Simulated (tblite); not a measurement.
# CH10BNSi (SMILES C[NH2+][BH2-][SiH3]) at IPEA1-xTB

Aim: the vertical singlet–triplet gap of CH10BNSi at IPEA1-xTB, from 2 runs. Input form: a Python script.

The calculation is run with tblite 0.8.0.

7 further runs of the same task are left out: 7 set aside as unsound or not needed.

## 1. Starting point

CH10BNSi has 14 atoms, charge 0, and is taken as a singlet. As SMILES, `C[NH2+][BH2-][SiH3]`. The coordinates come from a GFN2-xTB relaxation. This is one conformer, not always the lowest.

Bond lengths: C1–N2 1.462 Å, N2–B3 1.653 Å, B3–Si4 1.974 Å, C1–H5 1.088 Å, C1–H6 1.092 Å, C1–H7 1.088 Å, N2–H8 1.017 Å, N2–H9 1.017 Å, B3–H10 1.196 Å, B3–H11 1.197 Å, Si4–H12 1.487 Å, Si4–H13 1.487 Å, Si4–H14 1.469 Å. Some angles: C1–N2–B3 114.8°, N2–B3–Si4 105.9°, C1–N2–H8 110.4°, C1–N2–H9 110.4°, B3–N2–H8 106.6°, B3–N2–H9 106.5°, N2–C1–H5 108.9°, N2–C1–H6 112.2°, N2–C1–H7 108.9°, N2–B3–H10 104.9°.

## 2. The charge distribution at IPEA1-xTB

File molecule.sdf:

```

     RDKit          3D

 14 13  0  0  0  0  0  0  0  0999 V2000
   -0.7791    1.9268   -0.2261 C   0  0  0  0  0  0  0  0  0  0  0  0
   -0.3240    0.6697    0.3647 N   0  0  0  0  0  0  0  0  0  0  0  0
    0.2662   -0.4320   -0.7165 B   0  0  0  0  0  0  0  0  0  0  0  0
    0.7979   -2.0065    0.3496 Si  0  0  0  0  0  4  0  0  0  0  0  0
   -1.5650    1.7134   -0.9478 H   0  0  0  0  0  0  0  0  0  0  0  0
   -1.1576    2.6229    0.5258 H   0  0  0  0  0  0  0  0  0  0  0  0
    0.0508    2.3874   -0.7582 H   0  0  0  0  0  0  0  0  0  0  0  0
   -1.0873    0.2130    0.8570 H   0  0  0  0  0  0  0  0  0  0  0  0
    0.4203    0.8426    1.0351 H   0  0  0  0  0  0  0  0  0  0  0  0
    1.1720    0.1268   -1.2630 H   0  0  0  0  0  0  0  0  0  0  0  0
   -0.6344   -0.6290   -1.4793 H   0  0  0  0  0  0  0  0  0  0  0  0
   -0.3150   -2.5732    1.1571 H   0  0  0  0  0  0  0  0  0  0  0  0
    1.7756   -1.6858    1.4230 H   0  0  0  0  0  0  0  0  0  0  0  0
    1.3797   -3.1760   -0.3215 H   0  0  0  0  0  0  0  0  0  0  0  0
  2  1  1  0
  3  2  1  0
  4  3  1  0
  5  1  1  0
  6  1  1  0
  7  1  1  0
  8  2  1  0
  9  2  1  0
 10  3  1  0
 11  3  1  0
 12  4  1  0
 13  4  1  0
 14  4  1  0
M  CHG  2   2   1   3  -1
M  END
$$$$
```

File run.py:

```python
import json
import numpy as np
from tblite.interface import Calculator
from rdkit import Chem

mol = Chem.MolFromMolFile("molecule.sdf", removeHs=False, sanitize=False)
symbols = [a.GetSymbol() for a in mol.GetAtoms()]
numbers = np.array([a.GetAtomicNum() for a in mol.GetAtoms()])
positions = mol.GetConformer().GetPositions() / 0.529177210903

tb = Calculator("IPEA1-xTB", numbers, positions, charge=0, uhf=0)
tb.add("spin-polarization", 1.0)
tb.add("bond-orders")
tb.add("molecular-multipoles")
res = tb.singlepoint()

thr = 0.1
print(f"E(total): {res.get('energy') * 27.211386:.8f} eV")
eps = np.atleast_2d(res.get("orbital-energies")) * 27.211386
occ = np.atleast_2d(res.get("orbital-occupations"))
filled = occ.sum(axis=0) if eps.shape[0] == 1 else occ[0]
homo = np.nonzero(filled > 0.5)[0].max()
print("  MO   occupation   energy/eV")
for i in range(max(0, homo - 4), min(eps.shape[1], homo + 5)):
    print(f"{i + 1:4d} {filled[i]:10.4f} {eps[0, i]:12.4f}")
mu = res.get("dipole") * 2.541746
print(f"Dipole moment: {np.linalg.norm(mu):.4f} D, components " + " ".join(f"{c:.4f}" for c in mu))
q = res.get("charges")
print("atom     charge    atomic energy/Eh")
for i, (s, e) in enumerate(zip(symbols, res.get("energies"))):
    print(f"{s:<2}{i + 1:<3} {q[i]:9.4f} {e:14.6f}")
bo = res.get("bond-orders")
bo = bo[..., 0] if bo.ndim == 3 else bo
print("Wiberg-Mayer bond orders above {}:".format(thr))
for i in range(len(symbols)):
    for k in range(i):
        if bo[i, k] > thr:
            print(f"  {symbols[k]}{k + 1}-{symbols[i]}{i + 1}  {bo[i, k]:.3f}")
print("traceless quadrupole (xx xy yy xz yz zz, e bohr^2):", np.round(res.get("quadrupole"), 4))
out = {k: np.asarray(res.get(k)).tolist() for k in ("energy", "gradient", "charges", "dipole", "orbital-energies", "orbital-occupations", "bond-orders", "energies", "quadrupole")}
out.update(symbols=symbols, positions=(positions * 0.529177210903).tolist())
json.dump(out, open("results.json", "w"))
```

Command:

```
python run.py
```

What it wrote:

```text
------------------------------------------------------------
  cycle        total energy    energy error   density error
------------------------------------------------------------
      1     -15.37205400998  -1.5596288E+01   3.2498991E-01
      2     -15.41480708522  -4.2753075E-02   1.9157336E-01
      3     -15.40405929413   1.0747791E-02   4.5090677E-02
      4     -15.42019010804  -1.6130814E-02   9.4860545E-03
      5     -15.42078425441  -5.9414638E-04   2.2874852E-03
      6     -15.42080818436  -2.3929943E-05   7.7773751E-04
      7     -15.42080906533  -8.8097470E-07   3.1742090E-04
      8     -15.42080916219  -9.6860207E-08   3.6322910E-05
      9     -15.42080916549  -3.3037342E-09   1.6268073E-05
------------------------------------------------------------

 total:                                   0.015 sec
E(total): -419.62159063 eV
  MO   occupation   energy/eV
   9     1.0000     -14.5334
  10     1.0000     -13.5478
  11     1.0000     -12.7730
  12     1.0000     -12.6459
  13     1.0000     -11.6181
  14     0.0000      -7.4342
  15     0.0000      -5.4746
  16     0.0000      -4.9704
  17     0.0000      -4.6796
Dipole moment: 7.4776 D, components -2.9552 6.2843 2.7728
atom     charge    atomic energy/Eh
C 1      0.0067      -2.455396
N 2     -0.1427      -3.814092
B 3     -0.2292      -1.740070
Si4      0.0410      -2.044057
H 5      0.0573      -0.541948
H 6      0.0593      -0.532628
H 7      0.0573      -0.541966
H 8      0.2098      -0.519555
H 9      0.2098      -0.519595
H 10    -0.0366      -0.548682
H 11    -0.0366      -0.548690
H 12    -0.0706      -0.536872
H 13    -0.0706      -0.536769
H 14    -0.0550      -0.540488
Wiberg-Mayer bond orders above 0.1:
  C1-B3  0.999
  C1-Si4  0.999
  N2-H6  0.929
traceless quadrupole (xx xy yy xz yz zz, e bohr^2): [ 2.4552  5.8699 -2.7864 -2.1357  7.14    0.3312]
```

It took 0.28 s on 1 thread of Arm Neoverse N1, shared host.

Atomic charges (e):

```
atom  Mulliken
  C1    +0.007
  N2    -0.143
  B3    -0.229
 Si4    +0.041
  H5    +0.057
  H6    +0.059
  H7    +0.057
  H8    +0.210
  H9    +0.210
 H10    -0.037
 H11    -0.037
 H12    -0.071
 H13    -0.071
 H14    -0.055
```

## 3. The triplet at the same level

molecule.sdf is that of step 2.

File calc.py:

```python
"""IPEA1-xTB single point with population analysis"""
import json
import numpy as np
from tblite.interface import Calculator
from rdkit import Chem

mol = Chem.MolFromMolFile("molecule.sdf", removeHs=False, sanitize=False)
symbols = [a.GetSymbol() for a in mol.GetAtoms()]
numbers = np.array([a.GetAtomicNum() for a in mol.GetAtoms()])
positions = mol.GetConformer().GetPositions() / 0.52917721

calculator = Calculator("IPEA1-xTB", numbers, positions, charge=0, uhf=2)
calculator.add("spin-polarization", 1.0)
calculator.add("bond-orders")
calculator.add("molecular-multipoles")
res = calculator.singlepoint()

thr = 0.3
print(f"Energy: {res.get('energy') * 2625.4996:.8f} kJ/mol")
eps = np.atleast_2d(res.get("orbital-energies")) * 27.211386
occ = np.atleast_2d(res.get("orbital-occupations"))
filled = occ.sum(axis=0) if eps.shape[0] == 1 else occ[0]
homo = np.nonzero(filled > 0.5)[0].max()
print(f"HOMO {eps[0, homo]:.4f} eV")
if homo + 1 < eps.shape[1]:
    print(f"LUMO {eps[0, homo + 1]:.4f} eV, gap {eps[0, homo + 1] - eps[0, homo]:.4f} eV")
mu = res.get("dipole") * 2.541746
print(f"|mu|: {np.linalg.norm(mu):.4f} D, components " + " ".join(f"{c:.4f}" for c in mu))
q = res.get("charges")
print("atom     charge    atomic energy/Eh")
for i, (s, e) in enumerate(zip(symbols, res.get("energies"))):
    print(f"{s:<2}{i + 1:<3} {q[i]:9.4f} {e:14.6f}")
bo = res.get("bond-orders")
bo = bo[..., 0] if bo.ndim == 3 else bo
print("Bond orders above {}:".format(thr))
for i in range(len(symbols)):
    for k in range(i):
        if bo[i, k] > thr:
            print(f"  {symbols[k]}{k + 1}-{symbols[i]}{i + 1}  {bo[i, k]:.3f}")
print("traceless quadrupole (xx xy yy xz yz zz, e bohr^2):", np.round(res.get("quadrupole"), 4))
out = {k: np.asarray(res.get(k)).tolist() for k in ("energy", "gradient", "charges", "dipole", "orbital-energies", "orbital-occupations", "bond-orders", "energies", "quadrupole")}
out.update(symbols=symbols, positions=(positions * 0.529177210903).tolist())
json.dump(out, open("results.json", "w"))
```

Command:

```
python calc.py
```

What it wrote:

```text
------------------------------------------------------------
  cycle        total energy    energy error   density error
------------------------------------------------------------
      1     -15.08512391742  -1.5309357E+01   3.2502745E-01
      2     -15.08361629839   1.5076190E-03   2.2073748E-01
      3     -15.07562306807   7.9932303E-03   1.4283472E-01
      4     -15.20681404412  -1.3119098E-01   5.2986769E-02
      5     -15.23017822566  -2.3364182E-02   2.1818087E-02
      6     -15.22946586681   7.1235885E-04   2.1343029E-02
      7     -15.23230396605  -2.8380992E-03   1.4498672E-02
      8     -15.23377896955  -1.4750035E-03   5.1535221E-03
      9     -15.23395233869  -1.7336914E-04   2.7059638E-03
     10     -15.23400448878  -5.2150088E-05   1.0477075E-03
     11     -15.23401313185  -8.6430716E-06   1.9356907E-04
     12     -15.23401324892  -1.1707282E-07   1.5098206E-04
     13     -15.23401342917  -1.8025040E-07   2.0751070E-05
     14     -15.23401342775   1.4206947E-09   2.1213040E-05
     15     -15.23401343136  -3.6115662E-09   6.0088699E-06
------------------------------------------------------------

 total:                                   0.020 sec
Energy: -39996.89617043 kJ/mol
HOMO -6.3785 eV
LUMO -5.9753 eV, gap 0.4032 eV
|mu|: 1.5286 D, components -0.3624 0.4594 1.4121
atom     charge    atomic energy/Eh
C 1     -0.0043      -2.440495
N 2     -0.1824      -3.787118
B 3     -0.1216      -1.678879
Si4      0.1788      -1.934686
H 5     -0.0091      -0.558072
H 6     -0.0097      -0.551252
H 7     -0.0091      -0.558070
H 8      0.1349      -0.531701
H 9      0.1349      -0.531721
H 10    -0.0118      -0.540552
H 11    -0.0118      -0.540575
H 12    -0.0328      -0.525567
H 13    -0.0330      -0.525521
H 14    -0.0231      -0.529806
Bond orders above 0.3:
  C1-B3  1.004
  C1-Si4  1.004
  N2-H6  0.909
traceless quadrupole (xx xy yy xz yz zz, e bohr^2): [ 2.1189  8.5708 -3.9477 -1.8888  5.882   1.8289]
```

Wall time 0.28 s (1 thread of Arm Neoverse N1, shared host).

Atomic charges (e):

```
atom  Mulliken
  C1    -0.004
  N2    -0.182
  B3    -0.122
 Si4    +0.179
  H5    -0.009
  H6    -0.010
  H7    -0.009
  H8    +0.135
  H9    +0.135
 H10    -0.012
 H11    -0.012
 H12    -0.033
 H13    -0.033
 H14    -0.023
```

## 4. Outcome

At IPEA1-xTB:

| quantity | value |
| --- | --- |
| singlet: total energy | -15.42081 Eh |
| singlet: dipole moment | 7.48 D |
| singlet: HOMO energy | -11.62 eV |
| singlet: LUMO energy | -7.43 eV |
| singlet: HOMO–LUMO gap | 4.18 eV |
| singlet: largest force on an atom | 1.811 eV/Å |
| triplet: total energy | -15.23401 Eh |
| triplet: dipole moment | 1.53 D |
| triplet: HOMO energy (as the program lists it) | -6.38 eV |
| triplet: LUMO energy (as the program lists it) | -5.98 eV |
| triplet: largest force on an atom | 3.899 eV/Å |
| vertical energy of the triplet above the singlet | 5.083 eV |

In words: At this shape the triplet lies 5.08 eV (117 kcal/mol) above the singlet. The largest force (singlet) is 1.81 eV/Å: the shape isn't a stationary point for this species at this level. Mulliken charges (singlet) run from -0.23 on B3 to +0.21 on H8.
